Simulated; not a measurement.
# CoIr: the cost of one run

Method: DFT PBE, scalar-relativistic, plane waves, PAW.

1 further run of the same task is left out (it didn't finish).

## Step 1: The structure to begin with

Symmetry: P6_3/mmc, No. 194, hexagonal system. Conventional cell: a = 3.405 Å, b = 3.405 Å, c = 4.865 Å, α = 90.00°, β = 90.00°, γ = 120.00°. Co (site symmetry -3m) has 6 Ir at 2.31 Å and 2 Co at 2.43 Å as nearest neighbours. Around Ir (site symmetry -6m2) lie 6 Co at 2.31 Å.

Coordinates:

```cif
data_structure
_symmetry_space_group_name_H-M 'P 1'
_symmetry_Int_Tables_number 1
_cell_length_a 3.4054
_cell_length_b 3.4054
_cell_length_c 4.8649
_cell_angle_alpha 90.000
_cell_angle_beta 90.000
_cell_angle_gamma 120.000
_cell_volume 48.86
loop_
_atom_site_label
_atom_site_type_symbol
_atom_site_fract_x
_atom_site_fract_y
_atom_site_fract_z
_atom_site_occupancy
Co1 Co 0.00000 0.00000 0.00000 1
Co2 Co 0.00000 0.00000 0.50000 1
Ir1 Ir 0.33333 0.66667 0.25000 1
Ir2 Ir 0.66667 0.33333 0.75000 1
```

This is candidate A: nickel arsenide type (P6_3/mmc, No. 194).

(A quick probe on a coarse mesh, which set the mesh and smearing, is not shown.)

## Step 3: Coarse relaxation (candidate A)

File input.yaml:

```yaml
crystal:
  lattice:
    - [3.4054196581, 0.0, 0.0]
    - [-1.702709829, 2.9491799344, 0.0]
    - [0.0, 0.0, 4.8648856338]
  atoms:
    - { symbol: Co, position: [0.0, 0.0, 0.0], spin: 0.87 }
    - { symbol: Co, position: [0.0, 0.0, 0.5], spin: 0.87 }
    - { symbol: Ir, position: [0.3333333333, 0.6666666667, 0.25], spin: 0.3 }
    - { symbol: Ir, position: [0.6666666667, 0.3333333333, 0.75], spin: 0.3 }
basis:
  ecutwfc: 420
kpoints:
  mp_grid: { grid: [6, 6, 4] }
hamiltonian:
  xc: pbe
scf:
  occupations: { method: gaussian, width: 0.1 }
  lower_state_search: "off"
output:
  forces: true
  stress: true
  eigenvalues: true
  populations: true
magnetization:
  spin_polarized: true
relax:
  adjacent_minimum: "off"
  f_tol: 0.04
  max_steps: 70
  cell: { stress_tol: 0.4 }
```

On the command line:

```console
$ dft run input.yaml --threads 1 --pin off --max-ram 2560MiB --backend cpu --events-out ev --progress --plain --runs-dir out
```

What time and memory should one allow on 1 thread of Intel Xeon Platinum 8259CL at 2.50GHz (Skylake/Cascade Lake), shared host?

About 87 s, with a peak of 0.46 GiB.
